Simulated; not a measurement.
**Cs3In: from a guess to a relaxed structure**

Where does this trial cell of Cs3In go when cell and atoms are let free?

Method: DFT PBE, scalar-relativistic, plane waves, PAW.

### 1 The system as given

It takes space group Fm-3m (No. 225, cubic). The conventional cell has a = 9.711 Å, b = 9.711 Å, c = 9.711 Å, α = 90.00°, β = 90.00°, γ = 90.00°. Around Cs (site symmetry -43m) lie 4 Cs at 4.21 Å and 4 In at 4.21 Å. Around Cs (site symmetry m-3m) lie 8 Cs at 4.21 Å. Around In (site symmetry m-3m) lie 8 Cs at 4.21 Å.

As a file:

```
Cs In
1.0
     0.00000    4.85559    4.85559
     4.85559    0.00000    4.85559
     4.85559    4.85559    0.00000
Cs In
3 1
Direct
  0.25000 0.25000 0.25000
  0.50000 0.50000 0.50000
  0.75000 0.75000 0.75000
  0.00000 0.00000 0.00000
```

The cell is invented: species swapped into a database cell of TbMg3 (Fm-3m, No. 225), with In on the Tb sites and Cs on the Mg sites. Its size is a rough estimate.

### 2 The guess as it stands, on a coarse mesh

Contents of input.yaml:

```yaml
crystal:
  lattice:
    - [0.0, 4.85559432, 4.85559432]
    - [4.85559432, 0.0, 4.85559432]
    - [4.85559432, 4.85559432, 0.0]
  atoms:
    - { symbol: Cs, position: [0.25, 0.25, 0.25] }
    - { symbol: Cs, position: [0.5, 0.5, 0.5] }
    - { symbol: Cs, position: [0.75, 0.75, 0.75] }
    - { symbol: In, position: [0.0, 0.0, 0.0] }
basis:
  ecutwfc: 420
kpoints:
  mp_grid: { grid: [4, 4, 4] }
hamiltonian:
  xc: pbe
scf:
  occupations: { method: gaussian, width: 0.1 }
  lower_state_search: "off"
output:
  forces: true
  stress: true
  eigenvalues: true
```

Run with:

```bash
$ dft run input.yaml --threads 1 --pin off --max-ram 2560MiB --backend cpu --events-out ev --progress --plain --runs-dir out
```

Standard output (excerpt; [...] marks lines left out):

```text
[...]
SCF converged after 7 iterations
Free energy (F): -22609.675266 eV
[...]
E sigma→0 (E₀):  -22609.653458 eV
Entropy (-TS):   -0.043615 eV (-10.904 meV/atom)
Fermi energy:    5.317136 eV
[...]
--- Forces (eV/Å), atoms counted from 1 ---
  atom   1  Cs     0.00000000    -0.00000000     0.00000000
  atom   2  Cs     0.00000000    -0.00000000     0.00000000
  atom   3  Cs     0.00000000    -0.00000000    -0.00000000
  atom   4  In    -0.00000000     0.00000000    -0.00000000
[...]
--- Stress (GPa, compression-positive) ---
        0.565378       0.000000      -0.000000
        0.000000       0.565378      -0.000000
        0.000000       0.000000       0.565378
  P = ⅓ Tr σ = 0.5654 GPa (5.654 kbar)
--- Band table (eV; the first three rows and the last of 8) ---
  k-point 0: bands = ["-18.4480", "-17.8629", "-17.8419", "-8.9304", "-8.9304", "-8.9304", "-8.9242", "-8.9242", "-5.3727", "-5.3727", "-5.3727", "-4.8229", "-4.8229", "-4.8229", "-4.5547", "-4.5547", "-4.5547", "0.5493", "5.3688", "5.3688", "5.3688", "5.7348", "6.1039", "6.1039"]
[...]
```

It took 6.9 s on 1 thread of Arm Neoverse N1, shared host; peak memory 0.43 GiB.

The probe gives pressure 0.6 GPa, largest force 0.00 eV/Å, gap on this mesh none (metal). The coarse relaxation is skipped.

### 3 Final relaxation

input.yaml: that of step 2 with these lines changed.

```diff
@@ -13,3 +13,3 @@
 kpoints:
-  mp_grid: { grid: [4, 4, 4] }
+  mp_grid: { grid: [8, 8, 8] }
 hamiltonian:
@@ -18,3 +18,2 @@
   occupations: { method: gaussian, width: 0.1 }
-  lower_state_search: "off"
 output:
@@ -23 +22,6 @@
   eigenvalues: true
+relax:
+  adjacent_minimum: "off"
+  f_tol: 0.01
+  max_steps: 80
+  cell: { stress_tol: 0.05 }
```

Run with:

```bash
$ dft run input.yaml --threads 1 --pin off --max-ram 2560MiB --backend cpu --events-out ev --progress --plain --runs-dir out
```

Standard output:

```text
Warning: RAYON_NUM_THREADS=1 ignored (pool sized by the plan → 1); use --threads N
Engine: dft, aarch64-unknown-linux-gnu
Pseudopotentials: kind: paw
Pseudopotential: Cs, paw, valence charge 9, recommended cutoff 420 eV (normal), Cs.paw
Pseudopotential: In, paw, valence charge 13, recommended cutoff 420 eV (normal), In.paw
Functional definition: PBE
  parameter kappa = 0.804
  parameter beta = 0.06672455060314922
  exchange = pbe_x(kappa = kappa, mu = beta*pi^2/3)
  correlation = pbe_c(beta = beta)
Crystal: 4 atoms, lattice volume = 228.959 Å³
Basis set: ecut = 420 eV, 4477 PW (Γ), exchange–correlation on 96×96×96 points (8 copies of the dense FFT grid, shifted against one another)
Bands: 24, of which v1, the nominal top of the filled ones, is band 20 counted from 1 (19 counted from 0)
Symmetry: 48 space group operations
Space group: Fm-3m (ITA 225), of the structure as read, at distance tolerance 6.1e-5 Å
k-points: 29 of 512
Non-local potential: Cs, projectors of the file, l = 0: 3, l = 1: 2, l = 2: 2, l = 3: 2
Non-local potential: In, projectors of the file, l = 0: 2, l = 1: 2, l = 2: 2, l = 3: 2
PAW form: soft (Blöchl's): semilocal exchange-correlation on the pseudo side does not see the compensation charge
PAW one-centre angular grid: Cs, 194 points (default); XC on 64 Gauss nodes
PAW one-centre angular grid: In, 590 points (default); XC on 64 Gauss nodes
Initial density: superposition of atomic densities (neutral atoms: chi_scale 0, normalization atom), corrected by the library's trained network
Initial wavefunctions: pseudopotential atomic-orbital guess
Functional: x = pbe(κ = 0.804, μ = 0.2195149727645171), c = pbe(β = 0.06672455060314922)
SCF iter   1: F=—  HF=-22609.668661 eV  |F-HF|=—  |Δ(HF+E_count)|=         —  Δρ=1.06e-3  dr2=1.83e-3  ethr=1.77e-3  ⟨swp⟩=7.4  Hψ=3336  notcnv=0
preconditioner: auto → Kerker (q_TF=auto, 2.040 Å⁻¹)  [metal: Δε(μ)=0.022 eV  Ē_g=11.081 eV  σ=0.100 eV  W_gap=0.12  n_scr=26 (ndim 8)  ℏωp=14.3 eV  f_vac=0.000  D(μ)=8.61/eV (n_scr^D=64)]
SCF iter   2: F=—  HF=-22609.669648 eV  |F-HF|=—  |Δ(HF+E_count)|=   9.87e-4  Δρ=6.41e-4  dr2=1.16e-3  ethr=4.59e-6  ⟨swp⟩=2.4  Hψ=1530  notcnv=0
SCF iter   3: F=—  HF=-22609.670364 eV  |F-HF|=—  |Δ(HF+E_count)|=   7.15e-4  Δρ=2.23e-4  dr2=2.35e-4  ethr=2.91e-6  ⟨swp⟩=2.0  Hψ=1196  notcnv=0
SCF iter   4: F=—  HF=-22609.670511 eV  |F-HF|=—  |Δ(HF+E_count)|=   1.47e-4  Δρ=1.27e-4  dr2=6.99e-5  ethr=5.89e-7  ⟨swp⟩=2.0  Hψ=1195  notcnv=0
SCF iter   5: F=—  HF=-22609.670469 eV  |F-HF|=—  |Δ(HF+E_count)|=   4.20e-5  Δρ=2.98e-5  dr2=5.54e-6  ethr=1.75e-7  ⟨swp⟩=2.0  Hψ=1200  notcnv=0
SCF iter   6: F=—  HF=-22609.670469 eV  |F-HF|=—  |Δ(HF+E_count)|=   3.47e-7  Δρ=1.13e-5  dr2=5.60e-7  ethr=1.38e-8  ⟨swp⟩=2.0  Hψ=840  notcnv=0
SCF iter   7: F=-22609.670469 eV  HF=-22609.670469 eV  |F-HF|=8.29e-9  |Δ(HF+E_count)|=   1.10e-7  Δρ=2.25e-6  dr2=1.75e-8  ethr=2.50e-10  ⟨swp⟩=6.2  Hψ=3950  notcnv=0
SCF 1 converged in 7 iterations: F = -22609.670469 eV  dr2 = 1.75e-8
relax step   1: F+E_penalty+E_count = -22609.67046927 eV  Δ(F+E_penalty+E_count) = +0.000e0 eV  max|allowed force component| = 8.674e-18 eV/Å  Δτ_max = 0.0000 Å  P = +0.565 GPa  Ω = 228.959 Å³  (7 SCF iters, dr2 threshold 1.00e-7 eV, accepted)
Crystal: 4 atoms, lattice volume = 233.151 Å³
Basis set: ecut = 420 eV, 4573 PW (Γ), exchange–correlation on 96×96×96 points (8 copies of the dense FFT grid, shifted against one another)
Initial density: handed on by an earlier stage of this run
Initial wavefunctions: those handed on with the density
iter 1 solved again at ethr=1.35e-6 eV; its pass at ethr=3.10e-3 eV (dr2=5.38e-4 eV) is discarded
SCF iter   1: F=—  HF=-22609.683926 eV  |F-HF|=—  |Δ(HF+E_count)|=         —  Δρ=3.17e-4  dr2=5.54e-4  ethr=1.35e-6  ⟨swp⟩=2.7  Hψ=4482  notcnv=0
preconditioner: auto → Kerker (q_TF=auto, 2.034 Å⁻¹)  [metal: Δε(μ)=0.012 eV  Ē_g=9.292 eV  σ=0.100 eV  W_gap=0.07  n_scr=26 (ndim 8)  ℏωp=11.9 eV  f_vac=0.000  D(μ)=8.84/eV (n_scr^D=64)]
SCF iter   2: F=—  HF=-22609.683799 eV  |F-HF|=—  |Δ(HF+E_count)|=   1.27e-4  Δρ=1.87e-4  dr2=1.70e-4  ethr=1.35e-6  ⟨swp⟩=2.2  Hψ=963  notcnv=0
SCF iter   3: F=—  HF=-22609.683709 eV  |F-HF|=—  |Δ(HF+E_count)|=   8.99e-5  Δρ=4.14e-5  dr2=7.88e-6  ethr=4.25e-7  ⟨swp⟩=2.4  Hψ=1207  notcnv=0
SCF iter   4: F=—  HF=-22609.683710 eV  |F-HF|=—  |Δ(HF+E_count)|=   6.46e-7  Δρ=1.49e-5  dr2=1.62e-6  ethr=1.97e-8  ⟨swp⟩=2.9  Hψ=1221  notcnv=0
SCF iter   5: F=-22609.683710 eV  HF=-22609.683710 eV  |F-HF|=1.72e-8  |Δ(HF+E_count)|=   2.44e-7  Δρ=2.69e-6  dr2=4.03e-8  ethr=1.00e-9  ⟨swp⟩=7.6  Hψ=3418  notcnv=0
SCF 2 converged in 5 iterations: F = -22609.683710 eV  dr2 = 4.03e-8
relax step   2: F+E_penalty+E_count = -22609.68371010 eV  Δ(F+E_penalty+E_count) = -1.324e-2 eV  max|allowed force component| = 4.944e-17 eV/Å  Δτ_max = 0.0000 Å  P = +0.459 GPa  Ω = 233.151 Å³  energy of the carried Pulay correction = -1.254e-4 eV  (5 SCF iters, dr2 threshold 4.00e-7 eV, accepted)
Crystal: 4 atoms, lattice volume = 253.249 Å³
Basis set: ecut = 420 eV, 4957 PW (Γ), exchange–correlation on 96×96×96 points (8 copies of the dense FFT grid, shifted against one another)
iter 1 solved again at ethr=2.39e-5 eV; its pass at ethr=3.10e-3 eV (dr2=9.56e-3 eV) is discarded
SCF iter   1: F=—  HF=-22609.718315 eV  |F-HF|=—  |Δ(HF+E_count)|=         —  Δρ=1.40e-3  dr2=1.26e-2  ethr=2.39e-5  ⟨swp⟩=2.1  Hψ=4787  notcnv=0
eigensolver tolerance schedule calibrated: the retry pair's looser diagonalisation under-reported the residual by θ = 0.24 (0.11/decade); ethr = c·dr2/N_el runs at the constant in force after the calibration composes with the one it found (an armed cap, an earlier calibration), c = 7.8e-2
preconditioner: auto → Kerker (q_TF=auto, 2.006 Å⁻¹)  [metal: Δε(μ)=0.020 eV  Ē_g=9.292 eV  σ=0.100 eV  W_gap=0.11  n_scr=26 (ndim 8)  ℏωp=11.4 eV  f_vac=0.000  D(μ)=10.15/eV (n_scr^D=64)]
SCF iter   2: F=—  HF=-22609.715455 eV  |F-HF|=—  |Δ(HF+E_count)|=   2.86e-3  Δρ=8.20e-4  dr2=3.62e-3  ethr=2.39e-5  ⟨swp⟩=2.0  Hψ=1197  notcnv=0
SCF iter   3: F=—  HF=-22609.714622 eV  |F-HF|=—  |Δ(HF+E_count)|=   8.33e-4  Δρ=2.05e-4  dr2=2.48e-4  ethr=7.08e-6  ⟨swp⟩=3.0  Hψ=1255  notcnv=0
SCF iter   4: F=—  HF=-22609.714565 eV  |F-HF|=—  |Δ(HF+E_count)|=   5.76e-5  Δρ=7.68e-5  dr2=5.65e-5  ethr=4.85e-7  ⟨swp⟩=2.0  Hψ=1198  notcnv=0
SCF iter   5: F=—  HF=-22609.714569 eV  |F-HF|=—  |Δ(HF+E_count)|=   3.91e-6  Δρ=1.33e-5  dr2=1.38e-6  ethr=1.10e-7  ⟨swp⟩=3.0  Hψ=1270  notcnv=0
SCF iter   6: F=-22609.714568 eV  HF=-22609.714568 eV  |F-HF|=1.87e-8  |Δ(HF+E_count)|=   9.11e-8  Δρ=3.14e-6  dr2=8.68e-8  ethr=7.82e-10  ⟨swp⟩=8.2  Hψ=3484  notcnv=0
SCF 3 converged in 6 iterations: F = -22609.714568 eV  dr2 = 8.68e-8
relax step   3: F+E_penalty+E_count = -22609.71456841 eV  Δ(F+E_penalty+E_count) = -3.086e-2 eV  max|allowed force component| = 2.660e-17 eV/Å  Δτ_max = 0.0000 Å  P = +0.073 GPa  Ω = 253.249 Å³  energy of the carried Pulay correction = -6.963e-4 eV  (6 SCF iters, dr2 threshold 4.00e-7 eV, accepted)
Crystal: 4 atoms, lattice volume = 257.436 Å³
Basis set: ecut = 420 eV, 5029 PW (Γ), exchange–correlation on 96×96×96 points (8 copies of the dense FFT grid, shifted against one another)
iter 1 solved again at ethr=9.48e-7 eV; its pass at ethr=3.10e-3 eV (dr2=3.79e-4 eV) is discarded
SCF iter   1: F=—  HF=-22609.715754 eV  |F-HF|=—  |Δ(HF+E_count)|=         —  Δρ=2.67e-4  dr2=4.65e-4  ethr=9.48e-7  ⟨swp⟩=3.0  Hψ=4619  notcnv=0
preconditioner: auto → Kerker (q_TF=auto, 2.000 Å⁻¹)  [metal: Δε(μ)=0.009 eV  Ē_g=9.310 eV  σ=0.100 eV  W_gap=0.05  n_scr=26 (ndim 8)  ℏωp=11.3 eV  f_vac=0.000  D(μ)=10.33/eV (n_scr^D=64)]
SCF iter   2: F=—  HF=-22609.715654 eV  |F-HF|=—  |Δ(HF+E_count)|=   9.99e-5  Δρ=1.58e-4  dr2=1.36e-4  ethr=9.48e-7  ⟨swp⟩=2.0  Hψ=1196  notcnv=0
SCF iter   3: F=—  HF=-22609.715625 eV  |F-HF|=—  |Δ(HF+E_count)|=   2.90e-5  Δρ=3.88e-5  dr2=9.56e-6  ethr=3.39e-7  ⟨swp⟩=3.0  Hψ=1209  notcnv=0
SCF iter   4: F=—  HF=-22609.715572 eV  |F-HF|=—  |Δ(HF+E_count)|=   5.34e-5  Δρ=1.55e-5  dr2=2.68e-6  ethr=2.39e-8  ⟨swp⟩=2.0  Hψ=1196  notcnv=0
SCF iter   5: F=—  HF=-22609.715572 eV  |F-HF|=—  |Δ(HF+E_count)|=   2.79e-8  Δρ=3.11e-6  dr2=7.70e-8  ethr=6.69e-9  ⟨swp⟩=2.3  Hψ=1100  notcnv=0
SCF iter   6: F=-22609.715572 eV  HF=-22609.715572 eV  |F-HF|=2.87e-9  |Δ(HF+E_count)|=   1.02e-8  Δρ=9.08e-7  dr2=8.42e-9  ethr=3.32e-11  ⟨swp⟩=7.5  Hψ=3370  notcnv=0
SCF 4 converged in 6 iterations: F = -22609.715572 eV  dr2 = 8.42e-9
relax step   4: F+E_penalty+E_count = -22609.71557202 eV  Δ(F+E_penalty+E_count) = -1.004e-3 eV  max|allowed force component| = 2.082e-17 eV/Å  Δτ_max = 0.0000 Å  P = +0.014 GPa  Ω = 257.436 Å³  energy of the carried Pulay correction = -8.093e-4 eV  (6 SCF iters, dr2 threshold 1.33e-8 eV, accepted)
Initial wavefunctions: pseudopotential atomic-orbital guess (no wavefunctions were taken with the density)
iter 1 solved again at ethr=1.13e-6 eV; its pass at ethr=3.10e-3 eV (dr2=4.51e-4 eV) is discarded
SCF iter   1: F=—  HF=-22609.716285 eV  |F-HF|=—  |Δ(HF+E_count)|=         —  Δρ=6.32e-5  dr2=2.11e-6  ethr=1.13e-6  ⟨swp⟩=3.2  Hψ=5354  notcnv=0
preconditioner: auto → Kerker (q_TF=auto, 2.000 Å⁻¹)  [metal: Δε(μ)=0.009 eV  Ē_g=9.306 eV  σ=0.100 eV  W_gap=0.05  n_scr=26 (ndim 8)  ℏωp=11.3 eV  f_vac=0.000  D(μ)=10.31/eV (n_scr^D=64)]
SCF iter   2: F=—  HF=-22609.716234 eV  |F-HF|=—  |Δ(HF+E_count)|=   5.10e-5  Δρ=2.80e-5  dr2=3.76e-7  ethr=5.27e-9  ⟨swp⟩=2.7  Hψ=1373  notcnv=0
SCF iter   3: F=—  HF=-22609.716235 eV  |F-HF|=—  |Δ(HF+E_count)|=   1.14e-6  Δρ=7.90e-6  dr2=4.76e-8  ethr=9.39e-10  ⟨swp⟩=2.0  Hψ=1199  notcnv=0
SCF iter   4: F=—  HF=-22609.716235 eV  |F-HF|=—  |Δ(HF+E_count)|=   7.65e-8  Δρ=4.10e-7  dr2=1.01e-9  ethr=1.19e-10  ⟨swp⟩=2.0  Hψ=1216  notcnv=0
SCF iter   5: F=—  HF=-22609.716235 eV  |F-HF|=—  |Δ(HF+E_count)|=  1.64e-10  Δρ=1.68e-7  dr2=2.65e-10  ethr=2.52e-12  ⟨swp⟩=2.1  Hψ=1246  notcnv=0
SCF iter   6: F=-22609.716235 eV  HF=-22609.716235 eV  |F-HF|=0.00e0  |Δ(HF+E_count)|=  8.00e-11  Δρ=5.26e-8  dr2=1.57e-11  ethr=1.00e-12  ⟨swp⟩=5.0  Hψ=3718  notcnv=0
SCF 5 converged in 6 iterations: F = -22609.716235 eV  dr2 = 1.57e-11
relax step   5: F+E_penalty+E_count = -22609.71623513 eV  Δ(F+E_penalty+E_count) = -6.631e-4 eV  max|allowed force component| = 2.776e-17 eV/Å  Δτ_max = 0.0000 Å  P = +0.012 GPa  Ω = 257.436 Å³  stress off target by 1.22e-2 GPa  SCF on the basis re-selected at this cell (its energy is not comparable with the rows above)  (6 SCF iters)
basis re-selected at this cell: Δ(F+E_penalty+E_count) = -6.631e-4 eV, ΔP = -0.001 GPa vs the last step (what re-selecting the basis moved, of the pressure what is left beyond the Pulay correction that the steps carried, after the strain that the cell walked since its last selection, with what the two solves' SCF thresholds leave and, on support functions, any second-order correction that the steps lacked; it is no measure of the basis error at this ecutwfc). This SCF's stress stands 1.22e-2 GPa from its target on what of the cell is left free (relax.cell.stress_tol is 5.00e-2 GPa) and its largest allowed force component is 2.78e-17 eV/Å (relax.f_tol is 1.00e-2 eV/Å): within both
SCF converged after 6 iterations
Free energy (F): -22609.716235 eV
Harris-Foulkes:  -22609.716235 eV  (|F-HF|=0.00e0)
Internal energy: -22609.664691 eV  (E = F + TS)
E sigma→0 (E₀):  -22609.690463 eV
Entropy (-TS):   -0.051544 eV (-12.886 meV/atom)
Fermi energy:    4.569020 eV
--- Per-component energies (eV) ---
  E_band       = -299.156388
  E_kinetic    = 664.790875
  E_local      = -2487.143231  (includes V_loc(G=0)·N_el)
  E_nonlocal   = 456.406353
  E_hartree    = 951.341788
  E_xc         = -735.665192
  E_vxc        = -474.975221  (∫ρ·V_xc dr)
  E_paw        = -19352.081930  (= ΣΔE_a)
  E_vpaw       = -360.918726  (= ΣTr[D̂ρ^β])
  E_aug_tail   = 0.000021  (compensation charges beyond the density's cutoff)
  E_ewald      = -2107.313374
  E_smearing   = -0.051544  (= −TS)
  E_closure    = 0.000000  (closes the sum)
  Σ components = -22609.716235   (vs F -22609.716235, Δ=0.00e0)
--- Forces (eV/Å), atoms counted from 1 ---
  atom   1  Cs     0.00000000     0.00000000    -0.00000000
  atom   2  Cs     0.00000000    -0.00000000    -0.00000000
  atom   3  Cs    -0.00000000    -0.00000000     0.00000000
  atom   4  In    -0.00000000     0.00000000    -0.00000000
  max |Σ_I F_I| component: 1.04e-17 eV/Å
--- Stress (GPa, compression-positive) ---
        0.012222       0.000000      -0.000000
        0.000000       0.012222       0.000000
        0.000000       0.000000       0.012222
  P = ⅓ Tr σ = 0.0122 GPa (0.122 kbar)
--- Band table (eV; the first three rows and the last of 29) ---
  k-point 0: bands = ["-19.3065", "-18.7515", "-18.7373", "-9.8114", "-9.8114", "-9.8114", "-9.8070", "-9.8070", "-6.1899", "-6.1899", "-6.1899", "-5.6631", "-5.6631", "-5.6631", "-5.4821", "-5.4821", "-5.4821", "-0.1775", "4.5835", "4.6108", "4.6108", "4.6108", "5.4064", "5.4064"]
  k-point 1: bands = ["-19.3061", "-18.7513", "-18.7380", "-9.8114", "-9.8114", "-9.8113", "-9.8070", "-9.8070", "-6.1945", "-6.1945", "-6.1934", "-5.6551", "-5.6551", "-5.6454", "-5.5002", "-5.4853", "-5.4853", "-0.1441", "4.1057", "4.5746", "4.5746", "5.2519", "5.5530", "5.5530"]
  k-point 2: bands = ["-19.3049", "-18.7506", "-18.7400", "-9.8113", "-9.8113", "-9.8110", "-9.8070", "-9.8070", "-6.2052", "-6.2052", "-6.1992", "-5.6356", "-5.6356", "-5.6049", "-5.5442", "-5.4939", "-5.4939", "-0.0663", "3.8198", "4.5266", "4.5266", "5.8821", "5.9000", "5.9000"]
  k-point 28: bands = ["-19.3023", "-18.7468", "-18.7468", "-9.8110", "-9.8109", "-9.8109", "-9.8070", "-9.8070", "-6.2644", "-6.2030", "-6.2030", "-5.6953", "-5.5656", "-5.5359", "-5.5359", "-5.5135", "-5.5107", "0.0628", "4.1473", "4.1473", "4.6389", "5.3001", "6.1482", "6.1482"]
--- Relaxed structure (4 steps of the walk, 4 accepted, 1 SCFs on fresh bases) ---
  F+E_penalty+E_count = -22609.71623513 eV   max|allowed force component| = 2.776e-17 eV/Å   (the final SCF, on the basis selected at the relaxed cell)
  cell:  # Å, volume = 257.4356 Å³
    - [-8.95272789217358e-34, 5.04908697343526, 5.04908697343526]
    - [5.04908697343526, -1.3287774879535531e-33, 5.04908697343526]
    - [5.04908697343526, 5.04908697343526, 8.793497516145592e-34]
  atoms:
    - { symbol: Cs, position: [0.25, 0.25, 0.25] }
    - { symbol: Cs, position: [0.5, 0.5, 0.5] }
    - { symbol: Cs, position: [0.75, 0.75, 0.75] }
    - { symbol: In, position: [2.9683550801423505e-34, -2.8103182546489084e-34, -7.298357514577055e-34] }
```

Run time: 1.9 min. Hardware: 1 thread of Arm Neoverse N1, shared host; peak memory 0.53 GiB.

Step by step:

| step | energy from step 1 (eV/cell) | largest force component (eV/Å) | pressure (GPa) | volume (Å³) |
| --- | --- | --- | --- | --- |
| 1 | 0.0000 | 0.0000 | 0.56 | 228.96 |
| 2 | -0.0132 | 0.0000 | 0.46 | 233.15 |
| 3 | -0.0441 | 0.0000 | 0.07 | 253.25 |
| 4 | -0.0451 | 0.0000 | 0.01 | 257.44 |
| 5 | -0.0458 | 0.0000 | 0.01 | 257.44 |

Step 1 is the start. Step 5 repeats the geometry before it on a plane-wave basis chosen anew for that cell, so its energy need not be comparable with the rows above.

Lengths and angles in the start's conventional setting:

|  | before | after | change |
| --- | --- | --- | --- |
| a (Å) | 9.711 | 10.098 | +4.0 % |
| b (Å) | 9.711 | 10.098 | +4.0 % |
| c (Å) | 9.711 | 10.098 | +4.0 % |
| volume (Å³/atom) | 57.24 | 64.36 | +12.4 % |
| shortest distance (Å) | 4.205 | 4.373 | +4.0 % |
| space group (0.01 Å) | Fm-3m | Fm-3m | same |

Forces and stress were held to the start's 48 operations: a distortion of lower symmetry was not tested.

(Part 1 of 2 ends here.)
